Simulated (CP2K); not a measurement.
# BLYP-D3(BJ)/DZVP-MOLOPT-SR-GTH (core potential) run of InPH4O (SMILES O[PH][InH2])

Aim: the energy change on altering one bond length of InPH4O at BLYP-D3(BJ)/DZVP-MOLOPT-SR-GTH (core potential), from 2 runs. 

The results are computed with CP2K 2026.2.

## (1) Starting point

The species is InPH4O (7 atoms), meant as a singlet with charge 0. As SMILES, `O[PH][InH2]`. Geometry: relaxed at PBE0-D4/def2-TZVP. This is one conformer, not always the lowest.

Bond lengths: O1–P2 1.670 Å, P2–In3 2.503 Å, O1–H4 0.960 Å, P2–H5 1.430 Å, In3–H6 1.723 Å, In3–H7 1.728 Å. Angles: O1–P2–In3 100.9°, O1–P2–H5 100.1°, In3–P2–H5 92.3°, P2–O1–H4 109.0°, P2–In3–H6 120.5°, P2–In3–H7 117.4°, H6–In3–H7 122.0°.

## (2) The energy at BLYP-D3(BJ)/DZVP-MOLOPT-SR-GTH (core potential)

Contents of mol.inp:

```
&FORCE_EVAL
  METHOD Quickstep
  &DFT
    BASIS_SET_FILE_NAME BASIS_MOLOPT
    POTENTIAL_FILE_NAME GTH_POTENTIALS
    &QS
      METHOD GPW
      EPS_DEFAULT 1.0E-10
    &END
    ! real-space grids
    &MGRID
      CUTOFF 400
      REL_CUTOFF 50
      NGRIDS 4
    &END
    &POISSON
      PERIODIC NONE
      POISSON_SOLVER MULTIPOLE
    &END
    &SCF
      SCF_GUESS ATOMIC
      EPS_SCF 1.0E-06
      MAX_SCF 150
      ADDED_MOS 3
      &DIAGONALIZATION
        ALGORITHM STANDARD
      &END
      &MIXING
        METHOD BROYDEN_MIXING
        ALPHA 0.3
        NBUFFER 8
      &END
    &END
    &XC
      &XC_FUNCTIONAL BLYP
      &END
      &VDW_POTENTIAL
        POTENTIAL_TYPE PAIR_POTENTIAL
        &PAIR_POTENTIAL
          TYPE DFTD3(BJ)
          PARAMETER_FILE_NAME dftd3.dat
          REFERENCE_FUNCTIONAL BLYP
          R_CUTOFF 15
        &END
      &END
    &END
    &PRINT
      &MOMENTS
        PERIODIC F
        REFERENCE COM
        MAX_MOMENT 1
      &END
      &MO ON
        ENERGIES T
        OCCUPATION_NUMBERS T
        NDIGITS 6
        &EACH
          QS_SCF 0
        &END
        ADD_LAST NUMERIC
      &END
      &HIRSHFELD OFF
      &END
    &END
  &END
  &SUBSYS
    ! vacuum box
    &CELL
      ABC 12.5 10.3 9.5
      PERIODIC NONE
    &END
    &COORD
      O     -1.844500     0.146900     0.079200
      P     -0.622800    -0.370000    -0.935500
      In     1.396900     0.365900     0.345900
      H     -2.634300     0.311800    -0.441900
      H     -0.483700    -1.722100    -0.492200
      H      1.278200     1.623200     1.518000
      H      2.910100    -0.355700    -0.073500
    &END
    &TOPOLOGY
      &CENTER_COORDINATES
      &END
    &END
    &KIND O
      BASIS_SET DZVP-MOLOPT-SR-GTH-q6
      POTENTIAL GTH-BLYP-q6
    &END
    &KIND P
      BASIS_SET DZVP-MOLOPT-SR-GTH-q5
      POTENTIAL GTH-BLYP-q5
    &END
    &KIND In
      BASIS_SET DZVP-MOLOPT-SR-GTH-q13
      POTENTIAL GTH-BLYP-q13
    &END
    &KIND H
      BASIS_SET DZVP-MOLOPT-SR-GTH-q1
      POTENTIAL GTH-BLYP-q1
    &END
  &END
&END

&GLOBAL
  PROJECT_NAME mol
  RUN_TYPE ENERGY
  PRINT_LEVEL MEDIUM
&END
```

Started as:

```bash
$ OMP_NUM_THREADS=1 cp2k.psmp -i mol.inp > mol.out 2>&1
```

Standard output:

```text
CP2K| version string:                                       CP2K version 2026.2
[...]
 GLOBAL| Method name                                                        CP2K
[...]
 GLOBAL| Run type                                                         ENERGY
[...]
 DFT| Spin restricted Kohn-Sham (RKS) calculation                            RKS
 DFT| Multiplicity                                                             1
[...]
 DFT| Charge                                                                   0
[...]
 FUNCTIONAL| BECKE88:
 FUNCTIONAL| LYP:
[...]
 QS| Method:                                                                 GPW
[...]
 QS| Density cutoff [a.u.]:                                                200.0
[...]
 QS| Relative density cutoff [a.u.]:                                        25.0
[...]
                             - Atoms:                                          7
[...]
                             - Spherical basis functions:                     71
[...]
 Number of electrons:                                                         28
[...]
     1 NoMix/Diag. 0.30E+00    1.0     0.98137636       -80.5376054151 -8.05E+01
[...]
    23 Broy./Diag. 0.30E+00    1.4     0.00000090       -80.9964043839 -1.59E-05
  *** SCF run converged in    23 steps ***
[...]
  Overlap energy of the core charge distribution:               0.00000012047839
  Self energy of the core charge distribution:               -153.71340489205957
  Core Hamiltonian energy:                                     45.71345649180045
  Hartree energy:                                              40.92185996145535
  Exchange-correlation energy:                                -13.90756743127044
  Dispersion energy:                                           -0.01074863431394
  Total energy:                                               -80.99640438390976
[...]
                     Mulliken Population Analysis
 #  Atom  Element  Kind  Atomic population                           Net charge
       1     O        1          6.349201                             -0.349201
       2     P        2          4.933070                              0.066930
       3     In       3         13.075199                             -0.075199
       4     H        4          0.852996                              0.147004
       5     H        4          0.963804                              0.036196
       6     H        4          0.911415                              0.088585
       7     H        4          0.914315                              0.085685
 # Total charge                             28.000000                 -0.000000
[...]
  Dipole moment [Debye]
    X= -0.5364934E+00 Y= -0.1243378E+00 Z= -0.4709614E+00  Total=      0.7246307
 ENERGY| Total FORCE_EVAL ( QS ) energy [hartree]            -80.996404383909763
[...]
```

It took 32 s on 1 thread of Arm Neoverse V2, shared host; peak memory 1.7 GiB.

## (3) The distorted shape

Contents of molecule.inp:

```
&GLOBAL
  PROJECT_NAME molecule
  RUN_TYPE ENERGY
  PRINT_LEVEL MEDIUM
&END GLOBAL

&FORCE_EVAL
  METHOD QUICKSTEP
  &DFT
    BASIS_SET_FILE_NAME BASIS_MOLOPT
    POTENTIAL_FILE_NAME GTH_POTENTIALS
    ! Quickstep
    &QS
      METHOD GPW
      EPS_DEFAULT 1.0E-10
    &END QS
    ! real-space grids
    &MGRID
      CUTOFF 400
      REL_CUTOFF 50
      NGRIDS 4
    &END MGRID
    &POISSON
      PERIODIC NONE
      POISSON_SOLVER MULTIPOLE
    &END POISSON
    ! self-consistent field
    &SCF
      SCF_GUESS ATOMIC
      EPS_SCF 1.0E-06
      MAX_SCF 150
      ADDED_MOS 3
      &DIAGONALIZATION
        ALGORITHM STANDARD
      &END DIAGONALIZATION
      &MIXING
        METHOD BROYDEN_MIXING
        ALPHA 0.3
        NBUFFER 8
      &END MIXING
    &END SCF
    &XC
      &XC_FUNCTIONAL BLYP
      &END XC_FUNCTIONAL
      &VDW_POTENTIAL
        POTENTIAL_TYPE PAIR_POTENTIAL
        &PAIR_POTENTIAL
          TYPE DFTD3(BJ)
          PARAMETER_FILE_NAME dftd3.dat
          REFERENCE_FUNCTIONAL BLYP
          R_CUTOFF 15
        &END PAIR_POTENTIAL
      &END VDW_POTENTIAL
    &END XC
    ! extra output
    &PRINT
      &MOMENTS
        PERIODIC F
        REFERENCE COM
        MAX_MOMENT 1
      &END MOMENTS
      &MO ON
        ENERGIES T
        OCCUPATION_NUMBERS T
        NDIGITS 6
        &EACH
          QS_SCF 0
        &END EACH
        ADD_LAST NUMERIC
      &END MO
      &HIRSHFELD OFF
      &END HIRSHFELD
    &END PRINT
  &END DFT
  &SUBSYS
    ! vacuum box
    &CELL
      ABC 12.7 10.3 9.5
      PERIODIC NONE
    &END CELL
    &COORD
      UNIT bohr
      O     -3.2616484     0.2308433     0.2974259
      P     -0.9529700    -0.7459562    -1.6200792
      In     2.8637099     0.6446933     0.8014158
      H     -4.9781055     0.5892166    -0.8350700
      H     -0.6901091    -3.3010549    -0.7823636
      H      2.6393994     3.0206460     3.0163638
      H      5.7232434    -0.7189331     0.0088647
    &END COORD
    &TOPOLOGY
      &CENTER_COORDINATES
      &END CENTER_COORDINATES
    &END TOPOLOGY
    &KIND O
      BASIS_SET DZVP-MOLOPT-SR-GTH-q6
      POTENTIAL GTH-BLYP-q6
    &END KIND
    &KIND P
      BASIS_SET DZVP-MOLOPT-SR-GTH-q5
      POTENTIAL GTH-BLYP-q5
    &END KIND
    &KIND In
      BASIS_SET DZVP-MOLOPT-SR-GTH-q13
      POTENTIAL GTH-BLYP-q13
    &END KIND
    &KIND H
      BASIS_SET DZVP-MOLOPT-SR-GTH-q1
      POTENTIAL GTH-BLYP-q1
    &END KIND
  &END SUBSYS
&END FORCE_EVAL
```

Started as:

```bash
$ OMP_NUM_THREADS=1 cp2k.psmp -i molecule.inp > molecule.out 2>&1
```

Standard output, shortened:

```text
CP2K| version string:                                       CP2K version 2026.2
[...]
 GLOBAL| Method name                                                        CP2K
[...]
 GLOBAL| Run type                                                         ENERGY
[...]
 DFT| Spin restricted Kohn-Sham (RKS) calculation                            RKS
 DFT| Multiplicity                                                             1
[...]
 DFT| Charge                                                                   0
[...]
 FUNCTIONAL| BECKE88:
 FUNCTIONAL| LYP:
[...]
 QS| Method:                                                                 GPW
[...]
 QS| Density cutoff [a.u.]:                                                200.0
[...]
 QS| Relative density cutoff [a.u.]:                                        25.0
[...]
                             - Atoms:                                          7
[...]
                             - Spherical basis functions:                     71
[...]
 Number of electrons:                                                         28
[...]
     1 NoMix/Diag. 0.30E+00    1.0     0.97957018       -80.4904954108 -8.05E+01
[...]
    27 Broy./Diag. 0.30E+00    1.4     0.00000082       -80.9850603181 -7.95E-07
  *** SCF run converged in    27 steps ***
[...]
  Overlap energy of the core charge distribution:               0.00000009297212
  Self energy of the core charge distribution:               -153.71340489205957
  Core Hamiltonian energy:                                     45.52244914889906
  Hartree energy:                                              41.06790327458503
  Exchange-correlation energy:                                -13.85130657898834
  Dispersion energy:                                           -0.01070136352092
  Total energy:                                               -80.98506031811262
[...]
                     Mulliken Population Analysis
 #  Atom  Element  Kind  Atomic population                           Net charge
       1     O        1          6.415991                             -0.415991
       2     P        2          4.924564                              0.075436
       3     In       3         13.083230                             -0.083230
[...]
  Dipole moment [Debye]
    X= -0.7436919E+00 Y= -0.8957455E-01 Z= -0.5487445E+00  Total=      0.9285590
 ENERGY| Total FORCE_EVAL ( QS ) energy [hartree]            -80.985060318112616
[...]
```

Wall time 38 s (1 thread of Arm Neoverse V2, shared host); peak memory 1.7 GiB.

## (4) Summary of results

Level: BLYP-D3(BJ)/DZVP-MOLOPT-SR-GTH (core potential).

```
                                                         quantity          value
                                        first shape: total energy   -80.99640 Eh
                                       first shape: dipole moment         0.72 D
                                         first shape: HOMO energy       -5.24 eV
                                         first shape: LUMO energy       -2.35 eV
                                       first shape: HOMO–LUMO gap        2.88 eV
                                   first shape: dispersion energy  -28.22 kJ/mol
                                    distorted shape: total energy   -80.98506 Eh
                                   distorted shape: dipole moment         0.93 D
                                     distorted shape: HOMO energy       -5.18 eV
                                     distorted shape: LUMO energy       -2.33 eV
                                   distorted shape: HOMO–LUMO gap        2.85 eV
                               distorted shape: dispersion energy  -28.10 kJ/mol
energy change with the O1–H4 bond stretched from 0.960 to 1.105 Å       0.309 eV
```

**Reading.** With the O1–H4 bond stretched from 0.960 to 1.105 Å the energy rises by 0.31 eV (29.8 kJ/mol). The first shape isn't relaxed at this level, so the change isn't measured from a minimum.
